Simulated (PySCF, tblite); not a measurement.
# C₄H₇BrOSi₂: geometry, infrared bands and NMR shifts

Aim: predict the infrared bands and NMR shifts of C₄H₇BrOSi₂ (`C#C[Si@@H](Br)[SiH2]C(C)=O`).

The runs use tblite 0.8.0 and PySCF 2.14.0, with density-fitted response routines of our own; the level of theory stands in each step. All values are computed, except where a source is named. Atoms are numbered from 0 throughout.

## Step 1: The molecule as given

15 atoms, charge 0, multiplicity 1; geometry from: force field or distance geometry start.

Bonds of the start (Å): C0–C1 1.22, C1–Si2 1.79, Si2–Br3 2.25, Si2–Si4 2.22, Si4–C5 1.86, C5–C6 1.50, C5–O7 1.21, C0–H8 1.07, Si2–H9 1.49, Si4–H10 1.48, Si4–H11 1.45, C6–H12 1.10, C6–H13 1.11, C6–H14 1.13.

## Step 2: Optimising the geometry with GFN2-xTB

The job: settings as JSON, then the geometry in Å.

```
{"job": {"kind": "relax", "xc": "GFN2-xTB", "basis": "xTB"}, "charge": 0, "multiplicity": 1}
C      3.808300    -0.237000    -0.643900
C      2.736700    -0.349500    -0.076900
Si     1.184800    -0.511300     0.799200
Br     1.406400    -0.348100     3.030300
Si    -0.195600     1.107700     0.169800
C     -1.546200     0.432300    -0.919100
C     -2.488900    -0.525200    -0.260500
O     -1.650000     0.749200    -2.085200
H      4.753200    -0.135800    -1.138800
H      0.578900    -1.820900     0.430900
H     -0.891800     1.582200     1.387500
H      0.434600     2.226600    -0.512600
H     -3.503500    -0.283400    -0.605900
H     -2.161400    -1.567200    -0.447600
H     -2.469900    -0.311800     0.851000
```

Run with:

```
OMP_NUM_THREADS=1 python probes_run.py task.json out
```

This one command runs all jobs of the session in turn.

Output:

```text
step      E/eV     max force
  0    -643.77215    2.988
  1    -643.83476    5.258
  2    -643.93171    2.119
  3    -643.98165    0.705
  4    -644.01150    0.444
  5    -644.06202    1.198
  6    -644.09491    0.568
  7    -644.10699    0.309
  8    -644.12017    0.480
  9    -644.13250    0.609
 10    -644.14130    0.332
 11    -644.14548    0.144
 12    -644.14808    0.182
 13    -644.15033    0.227
 14    -644.15246    0.144
 15    -644.15442    0.116
 16    -644.15621    0.136
 17    -644.15787    0.151
 18    -644.15932    0.093
 19    -644.16049    0.092
 20    -644.16148    0.084
 21    -644.16234    0.097
 22    -644.16314    0.075
 23    -644.16406    0.076
 24    -644.16524    0.112
 25    -644.16657    0.154
 26    -644.16766    0.111
 27    -644.16832    0.067
 28    -644.16870    0.049
 29    -644.16900    0.076
 30    -644.16928    0.065
 31    -644.16952    0.037
 32    -644.16975    0.035
 33    -644.16998    0.042
 34    -644.17024    0.045
 35    -644.17051    0.053
 36    -644.17075    0.045
 37    -644.17095    0.039
 38    -644.17112    0.038
 39    -644.17128    0.036
 40    -644.17150    0.047
 41    -644.17179    0.055
 42    -644.17215    0.057
 43    -644.17253    0.052
 44    -644.17287    0.052
 45    -644.17321    0.051
 46    -644.17359    0.057
 47    -644.17396    0.052
 48    -644.17430    0.054
 49    -644.17464    0.056
 50    -644.17500    0.060
 51    -644.17537    0.060
 52    -644.17568    0.042
 53    -644.17591    0.039
 54    -644.17611    0.043
 55    -644.17631    0.039
 56    -644.17651    0.041
 57    -644.17672    0.043
 58    -644.17697    0.050
 59    -644.17726    0.059
 60    -644.17756    0.046
 61    -644.17776    0.034
 62    -644.17786    0.020
 63    -644.17793    0.023
 64    -644.17801    0.038
 65    -644.17813    0.052
 66    -644.17832    0.051
 67    -644.17853    0.036
 68    -644.17867    0.033
 69    -644.17879    0.030
 70    -644.17891    0.033
 71    -644.17906    0.043
 72    -644.17923    0.041
 73    -644.17942    0.043
 74    -644.17962    0.052
 75    -644.17988    0.045
 76    -644.18023    0.071
 77    -644.18077    0.074
 78    -644.18125    0.051
 79    -644.18153    0.052
 80    -644.18174    0.044
 81    -644.18192    0.033
 82    -644.18248    0.043
 83    -644.18313    0.063
 84    -644.18412    0.076
 85    -644.18431    0.119
 86    -644.18473    0.132
 87    -644.18539    0.045
 88    -644.18561    0.046
 89    -644.18611    0.084
 90    -644.18656    0.053
 91    -644.18741    0.042
 92    -644.18779    0.036
 93    -644.18796    0.033
 94    -644.18812    0.032
 95    -644.18838    0.045
 96    -644.18866    0.063
 97    -644.18902    0.060
 98    -644.18936    0.066
 99    -644.18966    0.038
100    -644.18987    0.039
101    -644.19003    0.041
102    -644.19017    0.026
103    -644.19036    0.040
104    -644.19058    0.072
105    -644.19085    0.046
106    -644.19113    0.035
107    -644.19122    0.063
108    -644.19138    0.049
109    -644.19152    0.053
110    -644.19160    0.020
111    -644.19174    0.040
112    -644.19197    0.049
113    -644.19218    0.038
114    -644.19253    0.040
115    -644.19285    0.041
116    -644.19310    0.055
117    -644.19329    0.035
118    -644.19348    0.048
119    -644.19367    0.037
120    -644.19388    0.035
121    -644.19407    0.033
122    -644.19432    0.048
123    -644.19480    0.084
124    -644.19485    0.080
125    -644.19529    0.056
126    -644.19555    0.049
127    -644.19601    0.039
128    -644.19643    0.031
129    -644.19675    0.050
130    -644.19703    0.024
131    -644.19718    0.021
132    -644.19727    0.034
133    -644.19742    0.040
134    -644.19768    0.054
135    -644.19803    0.060
136    -644.19856    0.067
137    -644.19943    0.070
138    -644.20051    0.057
139    -644.20123    0.044
140    -644.19519    0.473
141    -644.20152    0.034
142    -644.20164    0.027
143    -644.20189    0.052
144    -644.20204    0.077
145    -644.20227    0.048
146    -644.20280    0.065
147    -644.20327    0.049
148    -644.20357    0.051
149    -644.20370    0.082
150    -644.20393    0.030
151    -644.20411    0.053
152    -644.20427    0.058
153    -644.20469    0.086
154    -644.20502    0.072
155    -644.20481    0.242
156    -644.20567    0.042
157    -644.20601    0.043
158    -644.20544    0.485
159    -644.20721    0.053
160    -644.20779    0.043
161    -644.20317    0.842
162    -644.20861    0.052
163    -644.20918    0.057
164    -644.20586    0.808
165    -644.21022    0.044
166    -644.21086    0.072
167    -644.20670    0.824
168    -644.21181    0.070
169    -644.21242    0.089
170    -644.20893    0.817
171    -644.21361    0.079
172    -644.21436    0.105
173    -644.21142    0.760
174    -644.21599    0.119
175    -644.21692    0.112
176    -644.21412    0.869
177    -644.21894    0.053
178    -644.21992    0.095
179    -644.21821    0.545
180    -644.22180    0.115
181    -644.22250    0.087
182    -644.22293    0.326
183    -644.22380    0.062
184    -644.22414    0.054
185    -644.22504    0.105
186    -644.22540    0.059
187    -644.22569    0.053
188    -644.22591    0.056
189    -644.22607    0.028
190    -644.22618    0.041
191    -644.22626    0.059
192    -644.22633    0.050
193    -644.22646    0.055
194    -644.22660    0.043
195    -644.22677    0.051
196    -644.22696    0.049
197    -644.22721    0.055
198    -644.22758    0.070
199    -644.22815    0.072
200    -644.22828    0.255
201    -644.22953    0.083
202    -644.23030    0.080
203    -644.23138    0.051
204    -644.23249    0.102
205    -644.23408    0.192
206    -644.23581    0.131
207    -644.23743    0.168
208    -644.23457    0.334
209    -644.23860    0.082
210    -644.23898    0.139
211    -644.23958    0.108
212    -644.24024    0.072
213    -644.24065    0.066
214    -644.24163    0.076
215    -644.24254    0.085
216    -644.24241    0.214
217    -644.24339    0.098
218    -644.24401    0.076
219    -644.24438    0.061
220    -644.24471    0.064
221    -644.24510    0.044
222    -644.24529    0.049
223    -644.24551    0.028
224    -644.24564    0.032
225    -644.24574    0.037
226    -644.24585    0.025
227    -644.24598    0.029
228    -644.24608    0.035
229    -644.24616    0.032
230    -644.24627    0.021
231    -644.24637    0.019
232    -644.24643    0.017
233    -644.24648    0.024
234    -644.24652    0.012
235    -644.24654    0.009
```

Step by step: (not every step is listed)

```
step  energy from step 0 (eV)  largest force (eV/Å)
   0                   0.0000                2.9883
   1                  -0.0626                5.2583
   2                  -0.1596                2.1193
   3                  -0.2095                0.7051
   4                  -0.2393                0.4438
   5                  -0.2899                1.1976
   6                  -0.3228                0.5678
   7                  -0.3348                0.3089
   8                  -0.3480                0.4802
  30                  -0.3971                0.0646
  52                  -0.4035                0.0415
  74                  -0.4075                0.0519
  96                  -0.4165                0.0633
 118                  -0.4213                0.0477
 140                  -0.4230                0.4726
 162                  -0.4365                0.0515
 184                  -0.4520                0.0539
 206                  -0.4637                0.1310
 228                  -0.4739                0.0350
 230                  -0.4741                0.0206
 231                  -0.4742                0.0188
 232                  -0.4743                0.0170
 233                  -0.4743                0.0236
 234                  -0.4744                0.0122
 235                  -0.4744                0.0088
```

Distances of close pairs at the start and the end, largest changes first:

```csv
bond,before (Å),after (Å),change (Å)
Si2–Si4,2.219,2.312,+0.093
Si4–C5,1.862,1.921,+0.060
C1–Si2,1.789,1.849,+0.059
C6–H14,1.132,1.088,-0.044
Si2–H9,1.489,1.458,-0.031
C6–H13,1.108,1.089,-0.019
C0–H8,1.071,1.052,-0.019
Si2–Br3,2.248,2.266,+0.018
```

The final coordinates are the input of the step that follows.

## Step 3: Vibrational analysis with GFN2-xTB

The job: settings as JSON, then the geometry in Å.

```
{"job": {"kind": "ir", "xc": "GFN2-xTB", "basis": "xTB"}, "charge": 0, "multiplicity": 1}
C      3.802852     0.295971    -0.978087
C      2.896188    -0.146243    -0.323225
Si     1.527763    -0.793430     0.738385
Br     2.432178    -0.762618     2.815760
Si    -0.324778     0.589888     0.746660
C     -1.495550    -0.288144    -0.498109
C     -2.907809     0.196642    -0.622882
O     -1.053137    -1.205113    -1.158488
H      4.595694     0.673657    -1.557843
H      1.383011    -2.221948     0.483430
H     -1.035091     0.748657     2.020681
H     -0.070944     1.936558     0.221152
H     -3.451810    -0.349228    -1.391061
H     -3.405303     0.073806     0.337812
H     -2.897678     1.259534    -0.856097
```

Output:

```text
mode    cm-1     km/mol
  1       5.4      2.05
  2      28.9      5.31
  3      56.7      4.91
  4      76.8      3.96
  5      86.5      3.50
  6     110.2      4.73
  7     112.2      0.64
  8     229.6      5.25
  9     245.8     28.78
 10     262.7     17.93
 11     295.5     12.77
 12     358.9     35.48
 13     420.0     23.11
 14     425.1     23.69
 15     481.4     16.72
 16     566.6     10.76
 17     578.9    429.21
 18     617.2     63.27
 19     645.1    196.16
 20     676.5    118.55
 21     683.5     40.39
 22     691.7    129.38
 23     705.4     46.26
 24     779.5    176.15
 25     949.3      0.80
 26     971.4      4.88
 27    1146.2     81.49
 28    1362.3     33.64
 29    1448.3      8.55
 30    1452.2     17.26
 31    1716.5    160.69
 32    2199.9     39.84
 33    2221.2    307.14
 34    2230.7    119.34
 35    2290.0    218.52
 36    3014.2      8.83
 37    3023.7      2.83
 38    3032.8     22.62
 39    3356.4      0.05
```

Which atoms move in the most intense modes:

```
cm⁻¹  km/mol                                atoms
 579   429.2                    H9 64 %, H10 15 %
 645   196.2                              H9 58 %
 692   129.4  H9 26 %, Si2 20 %, H8 17 %, C0 12 %
 780   176.2                   H10 48 %, H11 46 %
1716   160.7                     C5 60 %, O7 39 %
2221   307.1                   H11 80 %, H10 16 %
2231   119.3                   H10 81 %, H11 16 %
2290   218.5                              H9 96 %
```

## Step 4: NMR shieldings: PBE0/pcSseg-1

Same as in step 3 but for these lines:

```diff
@@ -1,2 +1,2 @@
-{"job": {"kind": "ir", "xc": "GFN2-xTB", "basis": "xTB"}, "charge": 0, "multiplicity": 1}
+{"job": {"kind": "nmr", "xc": "PBE0", "basis": "pcSseg-1"}, "charge": 0, "multiplicity": 1}
 C      3.802852     0.295971    -0.978087
```

Method: GIAO PBE0/pcSseg-1 NMR shielding, non-relativistic, gas phase.

Output:

```text
coarse grid: 63360 points
cycle   1  E = -3383.6861768629  dE = -3.523e-01  |g| = 1.056e+00  |ddm| = 3.779e+00
cycle   2  E = -3383.2371775449  dE =  4.490e-01  |g| = 1.722e+00  |ddm| = 2.702e+00
cycle   3  E = -3383.8086203547  dE = -5.714e-01  |g| = 4.129e-01  |ddm| = 2.320e+00
cycle   4  E = -3383.8388929270  dE = -3.027e-02  |g| = 9.039e-02  |ddm| = 3.637e-01
cycle   5  E = -3383.8407878655  dE = -1.895e-03  |g| = 2.617e-02  |ddm| = 1.216e-01
cycle   6  E = -3383.8409576544  dE = -1.698e-04  |g| = 6.388e-03  |ddm| = 3.223e-02
cycle   7  E = -3383.8409613712  dE = -3.717e-06  |g| = 3.998e-03  |ddm| = 7.753e-03
cycle   8  E = -3383.8409651730  dE = -3.802e-06  |g| = 1.064e-03  |ddm| = 3.294e-03
final grid: 130576 points
cycle   9  E = -3383.8410403771  dE =  8.137e-07  |g| = 2.228e-03  |ddm| = 3.352e-03
cycle  10  E = -3383.8410358868  dE =  4.490e-06  |g| = 4.949e-03  |ddm| = 5.090e-03
cycle  11  E = -3383.8410414814  dE = -5.595e-06  |g| = 2.843e-04  |ddm| = 3.488e-03
cycle  12  E = -3383.8410414963  dE = -1.495e-08  |g| = 4.867e-05  |ddm| = 3.120e-04
cycle  13  E = -3383.8410414968  dE = -5.057e-10  |g| = 1.445e-05  |ddm| = 4.195e-05
converged SCF energy = -3383.8410414968

GIAO shielding tensors (ppm)
atom      isotropic    diamagn.    paramagn.     s11        s22        s33       span
  0 C       78.673     260.147    -181.474     -0.720      4.445    232.295    233.014
  1 C       98.659     259.595    -160.935     -4.530      9.094    291.413    295.943
  2 Si     384.782     876.969    -492.188    348.101    379.878    426.366     78.265
  3 Br    2685.757    3123.025    -437.267   2419.415   2799.049   2838.808    419.393
  4 Si     417.774     882.746    -464.972    348.846    416.610    487.865    139.019
  5 C      -59.610     255.913    -315.522   -166.727   -111.354     99.251    265.978
  6 C      145.352     252.025    -106.673    110.410    133.722    191.924     81.514
  7 O     -530.141     402.645    -932.785  -1395.772   -505.213    310.562   1706.334
  8 H       29.346      32.846      -3.499     24.552     24.606     38.881     14.328
  9 H       25.867      27.514      -1.647     21.744     24.025     31.834     10.090
 10 H       27.118      30.287      -3.169     22.990     27.356     31.008      8.018
 11 H       27.064      30.724      -3.660     23.850     26.705     30.638      6.788
 12 H       29.337      27.835       1.503     26.512     27.066     34.434      7.922
 13 H       29.060      28.686       0.374     26.383     29.384     31.414      5.031
 14 H       29.033      29.367      -0.334     26.343     29.506     31.250      4.907
```

It took 73 s on 1 thread of Arm Neoverse N1, shared host; peak memory 0.92 GiB.

The references, computed at this level on geometries of the same kind, shield at (ppm): ¹H TMS 31.72, ¹³C TMS 186.9, ²⁹Si TMS 349.2, ¹⁷O H2O 336.1, ⁷⁹Br HBr 2622. Their shielding less the atom's gives the shift. The references are single molecules in the gas phase, so shifts against H2O, NH3, PH3, H3PO4 or CFCl3 are not on the usual liquid scales and can be off by tens of ppm. Atoms listed in one row are averaged.

| atoms | environment | σ (ppm) | δ (ppm) | δ scaled to CDCl3 |
| --- | --- | --- | --- | --- |
| C5 | carbonyl carbon | -59.6 | 246.5 | 238.7 |
| C0 | terminal alkyne carbon | 78.7 | 108.3 | 103.7 |
| C1 | alkyne carbon | 98.7 | 88.3 | 84.2 |
| C6 | methyl carbon α to a carbonyl | 145.4 | 41.6 | 38.7 |
| H9 | hydrogen on a silicon bonded to C, Br, Si | 25.87 | 5.85 | – |
| H11 | hydrogen on a silicon bonded to C, Si | 27.06 | 4.65 | – |
| H10 | hydrogen on a silicon bonded to C, Si | 27.12 | 4.60 | – |
| H12, H13, H14 | hydrogen on a methyl carbon α to a carbonyl | 29.14 | 2.57 | 2.53 |
| H8 | hydrogen on a terminal alkyne carbon | 29.35 | 2.37 | 2.34 |
| Si2 | silicon bonded to C, Br, Si, H | 384.8 | -35.6 | – |
| Si4 | silicon bonded to C, Si, 2 H | 417.8 | -68.6 | – |
| Br3 | bromine bonded to Si | 2686 | -64 | – |
| O7 | carbonyl oxygen | -530.1 | 866.2 | – |

The scaled column applies a straight-line fit of computed shieldings to shifts measured in CDCl3, with any fitted terms for Cl, Br or S neighbours (root-mean-square error 0.16 ppm for H, 1.9 ppm for C).

Charges from the same density, by scheme (e):

```csv
atoms,Mulliken,IAO,Hirshfeld,ESP fit
C0,-0.19,-0.17,-0.07,-0.41
C1,-0.18,-0.33,-0.16,0.05
Si2,0.65,0.62,0.28,-0.02
Br3,-0.38,-0.28,-0.14,-0.14
Si4,0.31,0.39,0.24,0.29
C5,-0.07,0.16,0.09,0.53
C6,-0.24,-0.47,-0.12,-0.55
O7,-0.34,-0.39,-0.21,-0.44
```

Mayer bond orders: C0–C1 2.55, C1–Si2 0.91, Si2–Br3 0.88, Si2–Si4 0.87, Si4–C5 0.81, C5–C6 0.99, C5–O7 1.95.

## Step 5: Outcome

```
                                                              quantity                             value
                             strongest single infrared mode (GFN2-xTB)              579 cm⁻¹, 429 km/mol
                                          zero-point energy (GFN2-xTB)                     56.5 kcal/mol
                                ¹³C shifts against TMS (PBE0/pcSseg-1)      246.5, 108.3, 88.3, 41.6 ppm
¹H shifts against TMS (PBE0/pcSseg-1, means over atoms taken as alike)  5.85, 4.65, 4.60, 2.57, 2.37 ppm
                               ²⁹Si shifts against TMS (PBE0/pcSseg-1)                  -35.6, -68.6 ppm
                               ⁷⁹Br shifts against HBr (PBE0/pcSseg-1)                           -64 ppm
                                ¹⁷O shifts against H2O (PBE0/pcSseg-1)                         866.2 ppm
```

**Reading.** Over 235 steps the energy fell by 0.474 eV; of the close pairs, Si2–Si4 changed most, 2.219 to 2.312 Å. No mode is imaginary among the 39: a minimum at this level. The strongest single mode, at 579 cm⁻¹, moves mainly H9. GFN2-xTB is a fitted tight-binding method: band positions and strengths are rough. Its intensities can rank the bands wrongly. At PBE0/pcSseg-1: Shielding is most anisotropic at O7 (span 1706 ppm, paramagnetic term -933 ppm). Spin-orbit coupling is left out, which matters for shieldings and couplings at and beside the heavy atoms.
